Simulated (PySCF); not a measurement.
# C3H7BO2Si: a tour of settings, part 2 of 2

PySCF 2.14.0. Atoms count from 0. The steps go on from the part before.

## 5. J couplings: KT3/cc-pVDZ in methanol

Job settings and geometry (Å):

```
{"job": {"kind": "j", "xc": "KT3", "basis": "cc-pVDZ", "solvent": "methanol", "scf": {"aux": "def2-universal-jkfit", "conv": 1e-11}}, "charge": 0, "multiplicity": 1}
C      3.298633    -0.325165     0.808480
C      1.967350     0.006842     0.348761
C      0.861430     0.285760    -0.041283
Si    -0.845591     0.680980    -0.622015
B     -2.275133    -0.186589     0.430335
O     -1.975376    -1.258500     1.191850
O     -3.586474     0.205991     0.445231
H      3.746297    -1.063979     0.143807
H      3.925100     0.566894     0.816585
H      3.255090    -0.737748     1.816525
H     -0.943604     2.161957    -0.609658
H     -0.878246     0.334030    -2.060889
H     -2.718045    -1.635971     1.669708
H     -3.832109     0.965026    -0.079579
```

Method: KT3/cc-pVDZ indirect spin-spin coupling, non-relativistic, IEF-PCM methanol.

The log of the run:

```text
final grid: 116784 points
cycle   1  E = -589.8213475661  dE =  8.389e-01  |g| = 1.081e+00  |ddm| = 8.085e+00
cycle   2  E = -589.3298216398  dE =  4.915e-01  |g| = 1.861e+00  |ddm| = 4.372e+00
cycle   3  E = -590.0537300735  dE = -7.239e-01  |g| = 1.689e-01  |ddm| = 2.806e+00
cycle   4  E = -590.0606192891  dE = -6.889e-03  |g| = 5.868e-02  |ddm| = 4.471e-01
cycle   5  E = -590.0611274976  dE = -5.082e-04  |g| = 4.302e-02  |ddm| = 1.514e-01
cycle   6  E = -590.0616133028  dE = -4.858e-04  |g| = 9.743e-03  |ddm| = 6.706e-02
cycle   7  E = -590.0616394557  dE = -2.615e-05  |g| = 2.667e-03  |ddm| = 2.009e-02
cycle   8  E = -590.0616407916  dE = -1.336e-06  |g| = 1.043e-03  |ddm| = 4.816e-03
cycle   9  E = -590.0616409986  dE = -2.069e-07  |g| = 2.786e-04  |ddm| = 1.786e-03
cycle  10  E = -590.0616410191  dE = -2.049e-08  |g| = 5.369e-05  |ddm| = 6.484e-04
cycle  11  E = -590.0616410198  dE = -6.889e-10  |g| = 2.917e-05  |ddm| = 1.999e-04
cycle  12  E = -590.0616410200  dE = -2.365e-10  |g| = 5.577e-06  |ddm| = 7.419e-05
cycle  13  E = -590.0616410200  dE = -3.865e-12  |g| = 2.233e-06  |ddm| = 1.485e-05
converged SCF energy = -590.0616410200

Indirect spin-spin couplings (Hz)
  i      j    bonds     total        FC       PSO       DSO        SD
  0 C    1 C    1     58.339    59.766    -1.609     0.182         -
  0 C    2 C    2      0.852     1.280    -0.291    -0.136         -
  0 C    3 Si   3     -1.945    -1.843    -0.072     0.037    -0.067
  0 C    4 B    4     -0.403    -0.389     0.012    -0.027     0.002
  0 C    7 H    1    145.084   143.691     0.815     0.578         -
  0 C    8 H    1    145.399   144.010     0.812     0.577         -
  0 C    9 H    1    145.641   144.254     0.809     0.579         -
  0 C   10 H    4     -1.071    -0.989     0.083    -0.166         -
  0 C   11 H    4     -1.134    -1.052     0.083    -0.165         -
  1 C    2 C    1    104.267   102.014     2.109     0.144         -
  1 C    3 Si   2     -4.492    -4.057    -0.183     0.063    -0.314
  1 C    4 B    3      1.804     1.735     0.038    -0.029     0.059
  1 C    7 H    2    -10.240   -10.070     0.013    -0.184         -
  1 C    8 H    2    -10.285   -10.113     0.016    -0.188         -
  1 C    9 H    2    -10.068    -9.892     0.009    -0.186         -
  1 C   10 H    3      3.983     4.001     0.234    -0.253         -
  1 C   11 H    3      4.041     4.061     0.233    -0.253         -
  2 C    3 Si   1    -64.677   -65.685     1.644    -0.105    -0.531
  2 C    4 B    2      0.812     0.868    -0.050     0.035    -0.041
  2 C    5 O    3      0.710     0.695     0.034    -0.020         -
  2 C    6 O    3     -0.269    -0.280    -0.016     0.027         -
  2 C    7 H    3      5.631     5.582     0.444    -0.394         -
  2 C    8 H    3      5.562     5.509     0.448    -0.396         -
  2 C    9 H    3      5.724     5.673     0.447    -0.396         -
  2 C   10 H    2     -3.199    -3.083    -0.046    -0.070         -
  2 C   11 H    2     -4.040    -3.919    -0.044    -0.076         -
  2 C   12 H    4     -0.550    -0.457     0.231    -0.323         -
  2 C   13 H    4     -0.272    -0.130     0.075    -0.217         -
  3 Si   4 B    1   -100.318   -99.674     0.367    -0.164    -0.847
  3 Si   5 O    2     19.948    19.742     0.143    -0.000     0.064
  3 Si   6 O    2      1.825     1.483     0.191    -0.008     0.159
  3 Si   7 H    4      2.007     1.992    -0.084     0.125    -0.026
  3 Si   8 H    4      1.998     1.984    -0.086     0.127    -0.027
  3 Si   9 H    4      2.060     2.053    -0.092     0.127    -0.028
  3 Si  10 H    1   -169.832  -170.089     0.721    -0.249    -0.215
  3 Si  11 H    1   -173.019  -173.289     0.748    -0.247    -0.231
  3 Si  12 H    3    -11.002   -11.093    -0.298     0.414    -0.025
  3 Si  13 H    3     -1.005    -0.880    -0.108    -0.039     0.022
  4 B    5 O    1     -7.233   -11.315     4.409    -0.148    -0.179
  4 B    6 O    1     -9.164   -13.458     4.474    -0.149    -0.031
  4 B    8 H    5      0.732     0.804     0.073    -0.144    -0.001
  4 B    9 H    5      1.467     1.506     0.013    -0.048    -0.004
  4 B   10 H    2      3.485     3.651    -0.123    -0.081     0.038
  4 B   11 H    2      3.000     3.147    -0.105    -0.087     0.046
  4 B   12 H    2     -4.673    -3.259    -0.345    -0.959    -0.109
  4 B   13 H    2      1.013     2.363    -0.350    -0.966    -0.034
  5 O   10 H    3     -4.115    -4.235    -0.060     0.179         -
  5 O   11 H    3     -1.200    -1.276    -0.042     0.118         -
  5 O   12 H    1    -78.074   -68.203    -9.453    -0.419         -
  5 O   13 H    3     -1.711    -2.261     0.092     0.457         -
  6 O   10 H    3      0.244     0.200     0.005     0.038         -
  6 O   11 H    3     -0.325    -0.382    -0.033     0.089         -
  6 O   12 H    3     -0.912    -1.554     0.692    -0.050         -
  6 O   13 H    1    -86.658   -76.877    -9.400    -0.382         -
  7 H    8 H    2    -15.513   -14.962     2.357    -2.907         -
  7 H    9 H    2    -15.455   -14.906     2.354    -2.903         -
  7 H   10 H    5      1.634     1.985     0.417    -0.769         -
  7 H   11 H    5      3.560     3.707     0.177    -0.325         -
  7 H   12 H    7     -0.216     0.007     0.462    -0.685         -
  7 H   13 H    7     -0.238     0.005     0.336    -0.579         -
  8 H    9 H    2    -15.345   -14.790     2.362    -2.917         -
  8 H   10 H    5      3.460     3.604     0.174    -0.319         -
  8 H   12 H    7     -0.271    -0.006     0.543    -0.808         -
  8 H   13 H    7     -0.197     0.021     0.288    -0.506         -
  9 H   11 H    5      1.848     2.215     0.437    -0.803         -
  9 H   13 H    7     -0.200     0.027     0.313    -0.540         -
 10 H   11 H    2    -10.411    -9.369     0.396    -1.437         -
 10 H   12 H    4      1.020     1.834     0.939    -1.753         -
 10 H   13 H    4      0.227    -0.146    -0.545     0.918         -
 11 H   12 H    4     -0.588     0.141     0.957    -1.687         -
 11 H   13 H    4     -0.354    -0.222    -0.076    -0.056         -
 12 H   13 H    4     -1.857    -0.698     2.015    -3.173         -
```

It took 17 s on 1 thread of Intel Xeon Platinum 8488C, shared host; peak memory 0.67 GiB.

The basis is not made for couplings: without tight functions at the nuclei these values are rough.

Beyond four bonds or across contacts, the largest of 1 Hz or more: H7–H11 3.6 Hz, H8–H10 3.5 Hz, H9–H11 1.8 Hz, H7–H10 1.6 Hz.

Couplings of 1 Hz or more over one to four bonds, nine at most for each number, with means over like pairs (isotopes 11B, 13C, 1H, 17O, 29Si):

| pair | bonds | J (Hz) | Fermi contact (Hz) |
| --- | --- | --- | --- |
| Si3–H10 | 1 | -171.4 | -171.7 |
| C0–H7 | 1 | 145.4 | 144.0 |
| C1–C2 | 1 | 104.3 | 102.0 |
| Si3–B4 | 1 | -100.3 | -99.7 |
| O5–H12 | 1 | -82.4 | -72.5 |
| C2–Si3 | 1 | -64.7 | -65.7 |
| C0–C1 | 1 | 58.3 | 59.8 |
| B4–O5 | 1 | -8.2 | -12.4 |
| H7–H8 | 2 | -15.4 | -14.9 |
| Si3–O5 | 2 | 10.9 | 10.6 |
| H10–H11 | 2 | -10.4 | -9.4 |
| C1–H7 | 2 | -10.2 | -10.0 |
| C1–Si3 | 2 | -4.5 | -4.1 |
| C2–H10 | 2 | -3.6 | -3.5 |
| B4–H10 | 2 | 3.2 | 3.4 |
| B4–H12 | 2 | -1.8 | -0.4 |
| Si3–H12 | 3 | -6.0 | -6.0 |
| C2–H7 | 3 | 5.6 | 5.6 |
| C1–H10 | 3 | 4.0 | 4.0 |
| C0–Si3 | 3 | -1.9 | -1.8 |
| C1–B4 | 3 | 1.8 | 1.7 |
| O5–H10 | 3 | -1.3 | -1.4 |
| O5–H13 | 3 | -1.3 | -1.9 |
| Si3–H7 | 4 | 2.0 | 2.0 |
| H12–H13 | 4 | -1.9 | -0.7 |
| C0–H10 | 4 | -1.1 | -1.0 |

Means hide unlike values in this fixed geometry: Si3–O5 from 1.8 to 19.9 Hz; B4–H12 from -4.7 to 1.0 Hz; Si3–H12 from -11.0 to -1.0 Hz. They hold only if the pairs exchange fast.

The spin-dipole term was solved for some atoms only; pairs without it lack that part.

The response was solved for the nuclei of B, C, H, Si alone, so couplings that need other nuclei can be missing.

Quadrupole couplings from the field gradients of the same density:

| atom | isotope | eQq/h (MHz) | η |
| --- | --- | --- | --- |
| O5 | 17O | -8.044 | 0.04 |
| O6 | 17O | -7.740 | 0.24 |
| B4 | 11B | 2.466 | 0.36 |

Shifts (PBE0/pcSseg-1, unscaled) and these couplings together give the proton spectrum at 600 MHz below. Couplings to quadrupolar nuclei are left out.

1H NMR δ 4.78 (br s, 2H), 4.17 (q, J = 1.8 Hz, 2H), 2.06 (t, J = 1.8 Hz, 3H). The letters are first-order; like nuclei with unlike couplings give more lines.

## 6. Ultraviolet spectrum: PBE0/STO-3G

Settings changed since step 5:

```diff
@@ -1,2 +1,2 @@
-{"job": {"kind": "j", "xc": "KT3", "basis": "cc-pVDZ", "solvent": "methanol", "scf": {"aux": "def2-universal-jkfit", "conv": 1e-11}}, "charge": 0, "multiplicity": 1}
+{"job": {"kind": "uv", "xc": "PBE0", "basis": "STO-3G", "nstates": 3, "ntriplets": 0, "tda": false}, "charge": 0, "multiplicity": 1}
 C      3.298633    -0.325165     0.808480
```

With the program's defaults for keys left out, this is: TDDFT PBE0/STO-3G, vertical, gas phase, core orbitals frozen in the response.

The log of the run:

```text
coarse grid: 12480 points
cycle   1  E = -575.6571050717  dE =  8.804e-01  |g| = 6.624e-01  |ddm| = 4.772e+00
cycle   2  E = -575.6071756546  dE =  4.993e-02  |g| = 8.380e-01  |ddm| = 1.793e+00
cycle   3  E = -575.7961001448  dE = -1.889e-01  |g| = 2.128e-01  |ddm| = 1.022e+00
cycle   4  E = -575.8070377574  dE = -1.094e-02  |g| = 7.145e-02  |ddm| = 2.726e-01
cycle   5  E = -575.8084512624  dE = -1.414e-03  |g| = 1.109e-02  |ddm| = 8.387e-02
cycle   6  E = -575.8084835548  dE = -3.229e-05  |g| = 5.124e-03  |ddm| = 1.977e-02
cycle   7  E = -575.8084916014  dE = -8.047e-06  |g| = 4.217e-04  |ddm| = 7.069e-03
final grid: 116784 points
cycle   8  E = -575.7616050664  dE = -9.386e-06  |g| = 5.662e-03  |ddm| = 1.803e-02
cycle   9  E = -575.7616043682  dE =  6.982e-07  |g| = 5.933e-03  |ddm| = 1.417e-02
cycle  10  E = -575.7616151007  dE = -1.073e-05  |g| = 5.816e-04  |ddm| = 7.332e-03
cycle  11  E = -575.7616151837  dE = -8.291e-08  |g| = 2.711e-04  |ddm| = 8.568e-04
cycle  12  E = -575.7616152032  dE = -1.950e-08  |g| = 4.366e-05  |ddm| = 2.935e-04
cycle  13  E = -575.7616152036  dE = -4.138e-10  |g| = 2.035e-05  |ddm| = 7.374e-05
converged SCF energy = -575.7616152036

Static polarisability (au): isotropic 39.921, principal 20.934 35.865 62.966

Singlet excitations
state   eV       nm        f      main configurations
  1   7.6142    162.8   0.00896   H->L 0.76, H->L+2 0.09
  2   8.0206    154.6   0.00954   H-1->L+1 0.30, H->L+2 0.19, H-3->L 0.12
  3   8.1218    152.7   0.00552   H-1->L 0.65, H->L+1 0.24
```

It took 3 s on 1 thread of Intel Xeon Platinum 8488C, shared host; peak memory 0.48 GiB.

Key values: HOMO -4.76 eV, LUMO 4.22 eV; lowest singlet 7.61 eV.

## 7. Comparing the runs: NMR shifts

Isotropic shieldings (ppm) of some atoms, chosen among heavy atoms and hydrogens apart, means over like atoms, with basis size and wall time:

| run | C1 | C2 | C0 | H12 | H10 | Si3 | O5 | functions | time |
| --- | --- | --- | --- | --- | --- | --- | --- | --- | --- |
| PBE0/pcSseg-1 | 73.5 | 108.8 | 180.6 | 26.94 | 27.54 | 460.4 | 181.6 | 161 | 18 s |
| PBE0/pcseg-1 in dimethylsulfoxide | 82.4 | 122.8 | 191.1 | 26.34 | 27.76 | 447.9 | 197.8 | 137 | 33 s |

## 8. Side by side: electronic excitations

Excitations and ground-state properties, with basis size and wall time:

| run | lowest singlet (eV) | brightest (eV) | f | gap (eV) | α (Å³) | μ (D) | functions | time |
| --- | --- | --- | --- | --- | --- | --- | --- | --- |
| PBE0/def2-SVPD | 5.74 | 5.98 | 0.012 | 7.00 | 12.83 | 0.70 | 206 | 26 s |
| PBE0/STO-3G | 7.61 | 8.02 | 0.010 | 8.97 | 5.92 | 2.18 | 46 | 3 s |

## 9. Summary of results

The summary covers parts 1 to 2.

| quantity | value |
| --- | --- |
| 13C shifts against TMS (PBE0/pcSseg-1) | 113.4, 78.1, 6.3 ppm |
| 1H shifts against TMS (PBE0/pcSseg-1, means over atoms taken as alike) | 4.78, 4.17, 2.06 ppm |
| 29Si shifts against TMS (PBE0/pcSseg-1) | -111.3 ppm |
| 11B shifts against BF3·OEt2 (PBE0/pcSseg-1) | 29.2 ppm |
| 17O shifts against H2O (PBE0/pcSseg-1, means over atoms taken as alike) | 154.5 ppm |
| lowest singlet (PBE0/def2-SVPD) | 5.74 eV (216 nm), f = 0.003 |
| brightest single state of those computed | state 2, 5.98 eV, f = 0.012 |
| lowest triplet | 4.95 eV |
| largest coupling of the table (KT3/cc-pVDZ) | 1J(Si,H) Si3–H10, -171.4 Hz (mean over like pairs) |
| range of the shielding of O5 (with its like atoms) | 181.6 to 197.8 ppm |
| range of the lowest singlet | 5.74 to 7.61 eV |
| property runs in this session | 5, of which 0 failed and 1 gave unsound results |

What this shows: Single values in the summary come from the first sound run of each kind (PBE0/pcSseg-1; PBE0/def2-SVPD; KT3/cc-pVDZ), which need not be the best level. At PBE0/pcSseg-1: The widest tensor belongs to C1: span 293 ppm, with a paramagnetic part of -201 ppm. The first singlet state (HOMO→LUMO 0.81) lies at 5.74 eV and is weak; of the 6 states computed, the strongest absorption comes from state 2 at 5.98 eV. The lowest triplet lies 0.79 eV below the lowest singlet (triplets in Tamm-Dancoff, singlets in full TDDFT). In the run at KT3/cc-pVDZ, the largest coupling of the table is Si3–H10 (mean over like pairs), -171.4 Hz, of which the Fermi-contact term gives -171.7 Hz. Couplings across rotatable bonds belong to this one conformer; where others are populated, the observed values are averages. In ppm, O5 (with its like atoms) moves most: its shielding spreads over 16.2 ppm, from 181.6 (PBE0/pcSseg-1) to 197.8 (PBE0/pcseg-1 in dimethylsulfoxide). The lowest singlet runs from 5.74 eV (PBE0/def2-SVPD) to 7.61 eV (PBE0/STO-3G), while the orbital gap spans 7.00 to 8.97 eV. A minimal basis can't describe excited states, so its value is no measure of the functional. The lowest state need not be the same one in every run. The runs solved for a few states only, so the brightest column depends on that window. Couplings from bases without tight functions are rough.
